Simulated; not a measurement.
# Ga2Se: one candidate structure

Aim: relax Ga2Se from this start, 2H molybdenite type (P6_3/mmc, No. 194), and see where it ends.

Computed with an electronic-structure code (DFT PBE, scalar-relativistic, plane waves, PAW, unless a step's input says otherwise).

### Step 1. The structure to begin with

The structure is hexagonal, space group P6_3/mmc (No. 194). The conventional cell has a = 3.245 Å, b = 3.245 Å, c = 12.622 Å, α = 90.00°, β = 90.00°, γ = 120.00°. Around Ga (site symmetry 3m) lie 3 Se at 2.43 Å. Se (site symmetry -6m2) has 6 Ga at 2.43 Å as nearest neighbours.

As a file:

```cif
data_structure
_symmetry_space_group_name_H-M 'P6_3/mmc'
_symmetry_Int_Tables_number 194
_cell_length_a 3.2452
_cell_length_b 3.2452
_cell_length_c 12.6224
_cell_angle_alpha 90.000
_cell_angle_beta 90.000
_cell_angle_gamma 120.000
_cell_volume 115.12
loop_
_atom_site_label
_atom_site_type_symbol
_atom_site_symmetry_multiplicity
_atom_site_Wyckoff_symbol
_atom_site_fract_x
_atom_site_fract_y
_atom_site_fract_z
_atom_site_occupancy
Ga1 Ga 4 f 0.33333 0.66667 0.62750 1
Se1 Se 2 c 0.33333 0.66667 0.25000 1
```

### Step 2. A first look at the start

input.yaml reads:

```yaml
crystal:
  lattice:
    - [3.2451650219, 0.0, 0.0]
    - [-1.622582511, 2.8103953485, 0.0]
    - [0.0, 0.0, 12.6223611922]
  atoms:
    - { symbol: Ga, position: [0.3333333333, 0.6666666667, 0.6275] }
    - { symbol: Ga, position: [0.6666666667, 0.3333333333, 0.1275] }
    - { symbol: Ga, position: [0.3333333333, 0.6666666667, 0.8725] }
    - { symbol: Ga, position: [0.6666666667, 0.3333333333, 0.3725] }
    - { symbol: Se, position: [0.3333333333, 0.6666666667, 0.25] }
    - { symbol: Se, position: [0.6666666667, 0.3333333333, 0.75] }
basis:
  ecutwfc: 420
kpoints:
  mp_grid: { grid: [6, 6, 2] }
hamiltonian:
  xc: pbe
scf:
  occupations: { method: gaussian, width: 0.1 }
  lower_state_search: "off"
output:
  forces: true
  stress: true
  eigenvalues: true
```

Run with:

```sh
dft run input.yaml --threads 1 --pin off --max-ram 2560MiB --backend cpu --events-out ev --progress --plain --runs-dir out
```

The program printed, shortened:

```text
[...]
SCF converged after 7 iterations
Free energy (F): -26067.515830 eV
[...]
E sigma→0 (E₀):  -26067.512009 eV
Entropy (-TS):   -0.007642 eV (-1.274 meV/atom)
Fermi energy:    10.495227 eV
[...]
--- Forces (eV/Å), atoms counted from 1 ---
  atom   1  Ga    -0.00000000     0.00000000    -3.45356641
  atom   2  Ga     0.00000000    -0.00000000    -3.45356641
  atom   3  Ga    -0.00000000     0.00000000     3.45356641
  atom   4  Ga     0.00000000    -0.00000000     3.45356641
  atom   5  Se     0.00000000    -0.00000000     0.00000000
  atom   6  Se    -0.00000000     0.00000000     0.00000000
[...]
--- Stress (GPa, compression-positive) ---
       26.876952       0.000000       0.000000
        0.000000      26.876952       0.000000
        0.000000       0.000000      29.437303
  P = ⅓ Tr σ = 27.7304 GPa (277.304 kbar)
--- Band table (eV; the first three rows and the last of 14) ---
[...]
```

It took 4.5 s on 1 thread of Arm Neoverse V1, shared host; peak memory 0.4 GiB.

The probe gives pressure 27.7 GPa, largest force 3.45 eV/Å, gap on this mesh none (metal). With stress or forces this large, a rough relaxation on a coarse mesh goes ahead of the careful one.

### Step 3. A loose first relaxation

input.yaml, as its differences from that of step 2:

```diff
@@ -25 +25,6 @@
   eigenvalues: true
+relax:
+  adjacent_minimum: "off"
+  f_tol: 0.04
+  max_steps: 70
+  cell: { stress_tol: 0.4 }
```

Run with:

```sh
dft run input.yaml --threads 1 --pin off --max-ram 2560MiB --backend cpu --events-out ev --progress --plain --runs-dir out
```

The program printed:

```text
Warning: RAYON_NUM_THREADS=1 ignored (pool sized by the plan → 1); use --threads N
Engine: dft, aarch64-unknown-linux-gnu
Pseudopotentials: kind: paw
Pseudopotential: Ga, paw, valence charge 13, recommended cutoff 420 eV (normal), Ga.paw
Pseudopotential: Se, paw, valence charge 16, recommended cutoff 420 eV (normal), Se.paw
Functional definition: PBE
  parameter kappa = 0.804
  parameter beta = 0.06672455060314922
  exchange = pbe_x(kappa = kappa, mu = beta*pi^2/3)
  correlation = pbe_c(beta = beta)
Crystal: 6 atoms, lattice volume = 115.118 Å³
Basis set: ecut = 420 eV, 2299 PW (Γ), exchange–correlation on 48×48×180 points (8 copies of the dense FFT grid, shifted against one another)
Bands: 51, of which v1, the nominal top of the filled ones, is band 42 counted from 1 (41 counted from 0)
Symmetry: 24 space group operations
Space group: P63/mmc (ITA 194), of the structure as read, at distance tolerance 4.9e-5 Å
k-points: 14 of 72
Non-local potential: Ga, projectors of the file, l = 0: 2, l = 1: 2, l = 2: 3, l = 3: 1
Non-local potential: Se, projectors of the file, l = 0: 2, l = 1: 2, l = 2: 3, l = 3: 1
PAW form: soft (Blöchl's): semilocal exchange-correlation on the pseudo side does not see the compensation charge
PAW one-centre angular grid: Ga, 590 points (default); XC on 64 Gauss nodes
PAW one-centre angular grid: Se, 590 points (default); XC on 64 Gauss nodes
Initial density: superposition of atomic densities (neutral atoms: chi_scale 0, normalization atom), corrected by the library's trained network
Initial wavefunctions: pseudopotential atomic-orbital guess
Functional: x = pbe(κ = 0.804, μ = 0.2195149727645171), c = pbe(β = 0.06672455060314922)
SCF iter   1: F=—  HF=-26067.518983 eV  |F-HF|=—  |Δ(HF+E_count)|=         —  Δρ=2.80e-3  dr2=1.71e-2  ethr=1.77e-3  ⟨swp⟩=5.6  Hψ=2789  notcnv=0
preconditioner: auto → LDOS  [insulator: Δε(μ)=0.125 eV  Ē_g=15.568 eV  σ=0.100 eV  W_gap=0.60  n_scr=40 (ndim 8)  ℏωp=27.7 eV  f_vac=0.013  D(μ)=1.41/eV (n_scr^D=4)  ε∞_Penn≈4.2  β→1.0]
SCF iter   2: F=—  HF=-26067.518002 eV  |F-HF|=—  |Δ(HF+E_count)|=   9.80e-4  Δρ=1.72e-3  dr2=6.36e-3  ethr=2.04e-5  ⟨swp⟩=2.0  Hψ=1342  notcnv=0  defer=39
SCF iter   3: F=—  HF=-26067.516042 eV  |F-HF|=—  |Δ(HF+E_count)|=   1.96e-3  Δρ=5.02e-4  dr2=3.29e-4  ethr=7.58e-6  ⟨swp⟩=2.1  Hψ=1142  notcnv=0  defer=39
SCF iter   4: F=—  HF=-26067.515816 eV  |F-HF|=—  |Δ(HF+E_count)|=   2.26e-4  Δρ=2.17e-4  dr2=3.72e-5  ethr=3.92e-7  ⟨swp⟩=2.0  Hψ=1122  notcnv=0  defer=39
SCF iter   5: F=—  HF=-26067.515827 eV  |F-HF|=—  |Δ(HF+E_count)|=   1.16e-5  Δρ=5.00e-5  dr2=1.79e-6  ethr=4.42e-8  ⟨swp⟩=2.0  Hψ=1104  notcnv=0  defer=39
SCF iter   6: F=—  HF=-26067.515830 eV  |F-HF|=—  |Δ(HF+E_count)|=   2.42e-6  Δρ=1.19e-5  dr2=1.34e-7  ethr=2.13e-9  ⟨swp⟩=2.0  Hψ=1260  notcnv=0  defer=39
SCF iter   7: F=-26067.515830 eV  HF=-26067.515830 eV  |F-HF|=6.93e-9  |Δ(HF+E_count)|=   9.72e-9  Δρ=3.50e-6  dr2=8.68e-9  ethr=1.19e-10  ⟨swp⟩=9.4  Hψ=3240  notcnv=0
SCF 1 converged in 7 iterations: F = -26067.515830 eV  dr2 = 8.68e-9
relax step   1: F+E_penalty+E_count = -26067.51582953 eV  Δ(F+E_penalty+E_count) = +0.000e0 eV  max|allowed force component| = 3.454e0 eV/Å  Δτ_max = 0.0000 Å  P = +27.730 GPa  Ω = 115.118 Å³  (7 SCF iters, dr2 threshold 1.00e-7 eV, accepted)
Crystal: 6 atoms, lattice volume = 129.782 Å³
Basis set: ecut = 420 eV, 2551 PW (Γ), exchange–correlation on 48×48×180 points (8 copies of the dense FFT grid, shifted against one another)
Initial density: handed on by an earlier stage of this run
Initial wavefunctions: those handed on with the density
iter 1 solved again at ethr=2.04e-4 eV; its pass at ethr=3.10e-3 eV (dr2=1.71e-1 eV) is discarded
SCF iter   1: F=—  HF=-26070.205951 eV  |F-HF|=—  |Δ(HF+E_count)|=         —  Δρ=1.15e-2  dr2=1.70e-1  ethr=2.04e-4  ⟨swp⟩=1.9  Hψ=3991  notcnv=0
preconditioner: auto → Resta (q_TF=auto, 2.537 Å⁻¹)  ε∞=4.1  [insulator: Δε(μ)=0.381 eV  Ē_g=14.892 eV  σ=0.100 eV  W_gap=0.51  n_scr=40 (ndim 8)  ℏωp=26.1 eV  f_vac=0.008  D(μ)=0.98/eV (n_scr^D=4)  ε∞_Penn≈4.1]
SCF iter   2: F=—  HF=-26070.170766 eV  |F-HF|=—  |Δ(HF+E_count)|=   3.52e-2  Δρ=6.10e-3  dr2=5.55e-2  ethr=2.03e-4  ⟨swp⟩=2.1  Hψ=871  notcnv=0
SCF iter   3: F=—  HF=-26070.158761 eV  |F-HF|=—  |Δ(HF+E_count)|=   1.20e-2  Δρ=9.68e-4  dr2=1.03e-3  ethr=6.60e-5  ⟨swp⟩=3.0  Hψ=1388  notcnv=0
SCF iter   4: F=—  HF=-26070.158997 eV  |F-HF|=—  |Δ(HF+E_count)|=   2.36e-4  Δρ=3.79e-4  dr2=1.86e-4  ethr=1.23e-6  ⟨swp⟩=2.0  Hψ=1384  notcnv=0
SCF iter   5: F=—  HF=-26070.158815 eV  |F-HF|=—  |Δ(HF+E_count)|=   1.82e-4  Δρ=1.48e-4  dr2=2.84e-5  ethr=2.21e-7  ⟨swp⟩=2.0  Hψ=1272  notcnv=0
SCF iter   6: F=—  HF=-26070.158822 eV  |F-HF|=—  |Δ(HF+E_count)|=   6.73e-6  Δρ=7.35e-5  dr2=4.80e-6  ethr=3.38e-8  ⟨swp⟩=2.0  Hψ=1272  notcnv=0
SCF iter   7: F=—  HF=-26070.158818 eV  |F-HF|=—  |Δ(HF+E_count)|=   4.34e-6  Δρ=3.00e-5  dr2=8.37e-7  ethr=5.71e-9  ⟨swp⟩=2.4  Hψ=1435  notcnv=0
SCF iter   8: F=-26070.158818 eV  HF=-26070.158818 eV  |F-HF|=3.79e-8  |Δ(HF+E_count)|=   1.53e-8  Δρ=6.12e-6  dr2=4.60e-8  ethr=7.14e-10  ⟨swp⟩=7.4  Hψ=3186  notcnv=0
SCF 2 converged in 8 iterations: F = -26070.158818 eV  dr2 = 4.60e-8
relax step   2: F+E_penalty+E_count = -26070.15881782 eV  Δ(F+E_penalty+E_count) = -2.643e0 eV  max|allowed force component| = 9.674e-1 eV/Å  Δτ_max = 0.1178 Å  P = +9.984 GPa  Ω = 129.782 Å³  energy of the carried Pulay correction = -3.840e-3 eV  (8 SCF iters, dr2 threshold 6.00e-7 eV, accepted)
Crystal: 6 atoms, lattice volume = 141.654 Å³
Basis set: ecut = 420 eV, 2725 PW (Γ), exchange–correlation on 48×48×180 points (8 copies of the dense FFT grid, shifted against one another)
iter 1 solved again at ethr=5.92e-5 eV; its pass at ethr=3.10e-3 eV (dr2=4.97e-2 eV) is discarded
SCF iter   1: F=—  HF=-26070.832154 eV  |F-HF|=—  |Δ(HF+E_count)|=         —  Δρ=3.39e-3  dr2=4.98e-2  ethr=5.92e-5  ⟨swp⟩=2.0  Hψ=4406  notcnv=0
preconditioner: auto → LDOS  [insulator: Δε(μ)=0.616 eV  Ē_g=14.557 eV  σ=0.100 eV  W_gap=0.81  n_scr=40 (ndim 8)  ℏωp=25.0 eV  f_vac=0.013  D(μ)=1.33/eV (n_scr^D=4)  ε∞_Penn≈3.9  β→1.0]
SCF iter   2: F=—  HF=-26070.824435 eV  |F-HF|=—  |Δ(HF+E_count)|=   7.72e-3  Δρ=2.20e-3  dr2=1.56e-2  ethr=5.92e-5  ⟨swp⟩=3.6  Hψ=1406  notcnv=0
SCF iter   3: F=—  HF=-26070.820449 eV  |F-HF|=—  |Δ(HF+E_count)|=   3.99e-3  Δρ=4.37e-4  dr2=3.68e-4  ethr=1.86e-5  ⟨swp⟩=2.0  Hψ=1182  notcnv=0
SCF iter   4: F=—  HF=-26070.820393 eV  |F-HF|=—  |Δ(HF+E_count)|=   5.59e-5  Δρ=1.87e-4  dr2=3.72e-5  ethr=4.38e-7  ⟨swp⟩=2.0  Hψ=1355  notcnv=0
SCF iter   5: F=—  HF=-26070.820370 eV  |F-HF|=—  |Δ(HF+E_count)|=   2.28e-5  Δρ=4.48e-5  dr2=4.63e-6  ethr=4.43e-8  ⟨swp⟩=3.0  Hψ=1554  notcnv=0
SCF iter   6: F=-26070.820372 eV  HF=-26070.820371 eV  |F-HF|=3.50e-7  |Δ(HF+E_count)|=   7.38e-7  Δρ=1.53e-5  dr2=3.42e-7  ethr=7.14e-10  ⟨swp⟩=9.3  Hψ=3793  notcnv=0
SCF 3 converged in 6 iterations: F = -26070.820372 eV  dr2 = 3.42e-7
relax step   3: F+E_penalty+E_count = -26070.82037153 eV  Δ(F+E_penalty+E_count) = -6.616e-1 eV  max|allowed force component| = 5.564e-1 eV/Å  Δτ_max = 0.0141 Å  P = +4.392 GPa  Ω = 141.654 Å³  energy of the carried Pulay correction = -6.630e-3 eV  (6 SCF iters, dr2 threshold 6.00e-7 eV, accepted)
[... from here on, the SCF cycles and remarks between the steps are left out ...]
relax step   4: F+E_penalty+E_count = -26071.15142128 eV  Δ(F+E_penalty+E_count) = -3.310e-1 eV  max|allowed force component| = 1.199e-1 eV/Å  Δτ_max = 0.1155 Å  P = +0.581 GPa  Ω = 144.907 Å³  energy of the carried Pulay correction = -7.350e-3 eV  (7 SCF iters, dr2 threshold 6.00e-7 eV, accepted)
relax step   5: F+E_penalty+E_count = -26071.22925547 eV  Δ(F+E_penalty+E_count) = -7.783e-2 eV  max|allowed force component| = 1.366e-1 eV/Å  Δτ_max = 0.0822 Å  P = -0.754 GPa  Ω = 141.811 Å³  energy of the carried Pulay correction = -6.665e-3 eV  (9 SCF iters, dr2 threshold 6.00e-7 eV, accepted)
relax step   6: F+E_penalty+E_count = -26071.34272016 eV  Δ(F+E_penalty+E_count) = -1.135e-1 eV  max|allowed force component| = 9.969e-2 eV/Å  Δτ_max = 0.1070 Å  P = -0.839 GPa  Ω = 133.917 Å³  energy of the carried Pulay correction = -4.841e-3 eV  (8 SCF iters, dr2 threshold 6.00e-7 eV, accepted)
relax step   7: F+E_penalty+E_count = -26071.24133639 eV  Δ(F+E_penalty+E_count) = +1.014e-1 eV  max|allowed force component| = 2.648e-1 eV/Å  Δτ_max = 0.1270 Å  P = +2.361 GPa  Ω = 123.362 Å³  energy of the carried Pulay correction = -2.217e-3 eV  (9 SCF iters, dr2 threshold 6.00e-7 eV, rejected (line search))
relax step   8: F+E_penalty+E_count = -26071.34896625 eV  Δ(F+E_penalty+E_count) = -6.246e-3 eV  max|allowed force component| = 1.186e-1 eV/Å  Δτ_max = 0.0451 Å  P = +0.115 GPa  Ω = 129.785 Å³  energy of the carried Pulay correction = -3.841e-3 eV  (11 SCF iters, accepted)
relax step   9: F+E_penalty+E_count = -26071.35618157 eV  Δ(F+E_penalty+E_count) = -7.215e-3 eV  max|allowed force component| = 3.708e-3 eV/Å  Δτ_max = 0.0158 Å  P = +0.138 GPa  Ω = 130.499 Å³  energy of the carried Pulay correction = -4.016e-3 eV  (6 SCF iters, dr2 threshold 6.00e-7 eV, accepted)
relax step  10: F+E_penalty+E_count = -26071.38963797 eV  Δ(F+E_penalty+E_count) = -3.346e-2 eV  max|allowed force component| = 3.642e-3 eV/Å  Δτ_max = 0.0000 Å  P = +0.665 GPa  Ω = 130.499 Å³  stress off target by 9.06e-1 GPa  SCF on the basis re-selected at this cell (its energy is not comparable with the rows above)  (8 SCF iters)
relax step  11: F+E_penalty+E_count = -26071.39575734 eV  Δ(F+E_penalty+E_count) = -6.119e-3 eV  max|allowed force component| = 1.667e-2 eV/Å  Δτ_max = 0.0035 Å  P = +0.272 GPa  Ω = 132.043 Å³  energy of the carried Pulay correction = -3.092e-4 eV  (6 SCF iters, dr2 threshold 6.00e-7 eV, accepted)
iter 1 solved again at ethr=1.21e-7 eV; its pass at ethr=3.10e-3 eV (dr2=1.02e-4 eV) is discarded
SCF iter   1: F=—  HF=-26071.392412 eV  |F-HF|=—  |Δ(HF+E_count)|=         —  Δρ=4.90e-4  dr2=7.64e-6  ethr=1.21e-7  ⟨swp⟩=2.6  Hψ=3860  notcnv=0
preconditioner: auto → Kerker (q_TF=auto, 2.530 Å⁻¹)  [metal: Δε(μ)=0.072 eV  Ē_g=14.662 eV  σ=0.100 eV  W_gap=0.38  n_scr=38 (ndim 8)  ℏωp=25.9 eV  f_vac=0.000  D(μ)=2.35/eV (n_scr^D=6)]
SCF iter   2: F=—  HF=-26071.395123 eV  |F-HF|=—  |Δ(HF+E_count)|=   2.71e-3  Δρ=2.48e-4  dr2=2.07e-6  ethr=9.09e-9  ⟨swp⟩=2.0  Hψ=849  notcnv=0
SCF iter   3: F=—  HF=-26071.396056 eV  |F-HF|=—  |Δ(HF+E_count)|=   9.33e-4  Δρ=7.20e-6  dr2=9.85e-8  ethr=2.46e-9  ⟨swp⟩=2.0  Hψ=845  notcnv=0
SCF iter   4: F=—  HF=-26071.396056 eV  |F-HF|=—  |Δ(HF+E_count)|=   3.44e-7  Δρ=3.82e-6  dr2=4.47e-8  ethr=1.17e-10  ⟨swp⟩=2.0  Hψ=1299  notcnv=0
SCF iter   5: F=—  HF=-26071.396056 eV  |F-HF|=—  |Δ(HF+E_count)|=   2.90e-8  Δρ=2.23e-6  dr2=1.85e-8  ethr=5.33e-11  ⟨swp⟩=2.1  Hψ=1242  notcnv=0
SCF iter   6: F=-26071.396056 eV  HF=-26071.396056 eV  |F-HF|=3.72e-9  |Δ(HF+E_count)|=   2.31e-9  Δρ=1.20e-6  dr2=1.96e-9  ethr=4.57e-12  ⟨swp⟩=3.0  Hψ=2729  notcnv=0
SCF 12 converged in 6 iterations: F = -26071.396056 eV  dr2 = 1.96e-9
relax step  12: F+E_penalty+E_count = -26071.39605600 eV  Δ(F+E_penalty+E_count) = -2.987e-4 eV  max|allowed force component| = 1.677e-2 eV/Å  Δτ_max = 0.0000 Å  P = +0.267 GPa  Ω = 132.043 Å³  stress off target by 3.19e-1 GPa  SCF on the basis re-selected at this cell (its energy is not comparable with the rows above)  (6 SCF iters)
basis re-selected at this cell: Δ(F+E_penalty+E_count) = -2.987e-4 eV, ΔP = -0.005 GPa vs the last step (what re-selecting the basis moved, of the pressure what is left beyond the Pulay correction that the steps carried, after the strain that the cell walked since its last selection, with what the two solves' SCF thresholds leave and, on support functions, any second-order correction that the steps lacked; it is no measure of the basis error at this ecutwfc). This SCF's stress stands 3.19e-1 GPa from its target on what of the cell is left free (relax.cell.stress_tol is 4.00e-1 GPa) and its largest allowed force component is 1.68e-2 eV/Å (relax.f_tol is 4.00e-2 eV/Å): within both
SCF converged after 6 iterations
Free energy (F): -26071.396056 eV
Harris-Foulkes:  -26071.396056 eV  (|F-HF|=3.72e-9)
Internal energy: -26071.384301 eV  (E = F + TS)
E sigma→0 (E₀):  -26071.390179 eV
Entropy (-TS):   -0.011755 eV (-1.959 meV/atom)
Fermi energy:    8.874220 eV
--- Per-component energies (eV) ---
  E_band       = -962.044149
  E_kinetic    = 692.475359
  E_local      = -12359.298194  (includes V_loc(G=0)·N_el)
  E_nonlocal   = 497.894981
  E_hartree    = 5908.857474
  E_xc         = -484.875732
  E_vxc        = -427.154494  (∫ρ·V_xc dr)
  E_paw        = -11763.957940  (= ΣΔE_a)
  E_vpaw       = -1183.671651  (= ΣTr[D̂ρ^β])
  E_aug_tail   = -0.001673  (compensation charges beyond the density's cutoff)
  E_ewald      = -8562.478575
  E_smearing   = -0.011755  (= −TS)
  E_closure    = -0.000000  (closes the sum)
  Σ components = -26071.396056   (vs F -26071.396056, Δ=0.00e0)
--- Forces (eV/Å), atoms counted from 1 ---
  atom   1  Ga    -0.00000000    -0.00000000    -0.01677101
  atom   2  Ga     0.00000000     0.00000000    -0.01677101
  atom   3  Ga    -0.00000000    -0.00000000     0.01677101
  atom   4  Ga    -0.00000000     0.00000000     0.01677101
  atom   5  Se     0.00000000     0.00000000     0.00000000
  atom   6  Se    -0.00000000    -0.00000000     0.00000000
  max |Σ_I F_I| component: 3.47e-18 eV/Å
--- Stress (GPa, compression-positive) ---
        0.319314       0.000000       0.000000
        0.000000       0.319314       0.000000
        0.000000       0.000000       0.162019
  P = ⅓ Tr σ = 0.2669 GPa (2.669 kbar)
--- Band table (eV; the first three rows and the last of 14) ---
  k-point 0: bands = ["-39.3898", "-39.3898", "-39.3808", "-39.3808", "-39.3808", "-39.3808", "-39.3512", "-39.3512", "-39.3512", "-39.3512", "-6.3396", "-6.3396", "-6.3304", "-6.3304", "-6.3197", "-6.3092", "-6.3092", "-6.2981", "-6.2981", "-6.2882", "-6.2434", "-6.2305", "-6.2305", "-6.2175", "-6.2175", "-6.1840", "-6.1627", "-6.1627", "-6.1508", "-6.1508", "-5.6138", "-5.5133", "-0.3849", "1.4946", "2.1900", "6.4333", "6.8768", "7.3346", "7.3346", "7.4434", "7.4434", "10.0507", "11.0940", "12.6716", "12.6716", "12.8592", "12.8592", "13.2497", "13.5489", "13.5489", "14.3589"]
  k-point 1: bands = ["-39.3898", "-39.3898", "-39.3808", "-39.3808", "-39.3808", "-39.3808", "-39.3512", "-39.3512", "-39.3512", "-39.3512", "-6.3353", "-6.3353", "-6.3353", "-6.3353", "-6.3078", "-6.3078", "-6.3038", "-6.3038", "-6.3038", "-6.3038", "-6.2239", "-6.2239", "-6.2239", "-6.2239", "-6.2093", "-6.2093", "-6.1564", "-6.1564", "-6.1564", "-6.1564", "-5.5662", "-5.5662", "0.2053", "0.2053", "4.1355", "4.1355", "7.3878", "7.3878", "7.3878", "7.3878", "8.8287", "8.8287", "12.1974", "12.1974", "12.7612", "12.7612", "12.7612", "12.7612", "14.0087", "14.0087", "14.0087"]
  k-point 2: bands = ["-39.3897", "-39.3897", "-39.3809", "-39.3809", "-39.3809", "-39.3809", "-39.3511", "-39.3511", "-39.3510", "-39.3510", "-6.3679", "-6.3523", "-6.3379", "-6.3292", "-6.3272", "-6.3090", "-6.3049", "-6.2968", "-6.2858", "-6.2724", "-6.2696", "-6.2296", "-6.2284", "-6.2218", "-6.2179", "-6.1909", "-6.1888", "-6.1624", "-6.1587", "-6.1499", "-5.3335", "-5.2258", "-0.0077", "1.7074", "2.5434", "4.6593", "5.8314", "6.9380", "7.0961", "7.0987", "8.3271", "8.9209", "10.7353", "11.7833", "11.7984", "12.0555", "12.5402", "12.7872", "12.7898", "14.3377", "14.4991"]
  k-point 13: bands = ["-39.3894", "-39.3894", "-39.3810", "-39.3810", "-39.3810", "-39.3810", "-39.3507", "-39.3507", "-39.3507", "-39.3507", "-6.4123", "-6.4123", "-6.3475", "-6.3475", "-6.2951", "-6.2951", "-6.2801", "-6.2801", "-6.2745", "-6.2745", "-6.2628", "-6.2628", "-6.2190", "-6.2190", "-6.2083", "-6.2083", "-6.1843", "-6.1843", "-6.1731", "-6.1731", "-4.1103", "-4.1103", "1.7848", "1.7848", "4.0923", "4.0923", "4.1095", "4.1095", "4.3890", "4.3890", "7.7678", "7.7678", "7.9264", "7.9264", "9.7305", "9.7305", "12.5067", "12.5067", "13.4933", "13.4933", "15.8447"]
--- Relaxed structure (10 steps of the walk, 9 accepted, 2 SCFs on fresh bases) ---
  F+E_penalty+E_count = -26071.39605600 eV   max|allowed force component| = 1.677e-2 eV/Å   (the final SCF, on the basis selected at the relaxed cell)
  cell:  # Å, volume = 132.0428 Å³
    - [3.7359501679595892, 3.323325301033419e-11, 0.0]
    - [-1.8679750840085756, 3.235427752709128, 0.0]
    - [0.0, 0.0, 10.924006378808011]
  atoms:
    - { symbol: Ga, position: [0.3333333333333333, 0.6666666666666666, 0.5908705141466223] }
    - { symbol: Ga, position: [0.6666666666666667, 0.3333333333333333, 0.09087051414662235] }
    - { symbol: Ga, position: [0.3333333333333333, 0.6666666666666666, 0.9091294858533777] }
    - { symbol: Ga, position: [0.6666666666666667, 0.3333333333333333, 0.4091294858533777] }
    - { symbol: Se, position: [0.3333333333333333, 0.6666666666666666, 0.25] }
    - { symbol: Se, position: [0.6666666666666667, 0.3333333333333333, 0.7499999999999999] }
```

Wall time 84 s (1 thread of Arm Neoverse V1, shared host); peak memory 0.42 GiB.

The steps of the relaxation:

```
step  E - E(step 1) (eV/cell)  largest force component (eV/Å)  pressure (GPa)  volume (Å³)
   1                   0.0000                          3.4536           27.73       115.12
   2                  -2.6430                          0.9674            9.98       129.78
   3                  -3.3045                          0.5564            4.39       141.65
   4                  -3.6356                          0.1199            0.58       144.91
   5                  -3.7134                          0.1366           -0.75       141.81
   6                  -3.8269                          0.0997           -0.84       133.92
   7                  -3.7255                          0.2648            2.36       123.36
   8                  -3.8331                          0.1186            0.11       129.79
   9                  -3.8404                          0.0037            0.14       130.50
  10                  -3.8738                          0.0036            0.66       130.50
  11                  -3.8799                          0.0167            0.27       132.04
  12                  -3.8802                          0.0168            0.27       132.04
```

Step 1 is the start. Steps 10, 12 each repeat the geometry before them on a plane-wave basis chosen anew, so the energy can jump there without any move. Step 7 was tried and not accepted.

|  | before | after | change |
| --- | --- | --- | --- |
| a (Å) | 3.245 | 3.736 | +15.1 % |
| b (Å) | 3.245 | 3.736 | +15.1 % |
| c (Å) | 12.622 | 10.924 | -13.5 % |
| volume (Å³/atom) | 19.19 | 22.01 | +14.7 % |
| shortest distance (Å) | 2.429 | 2.770 | +14.0 % |
| space group (0.01 Å) | P6_3/mmc | P6_3/mmc | same |

The run keeps the 24 symmetry operations of the start, so it could not have lowered the symmetry.

(Part 1 of 2 ends here.)
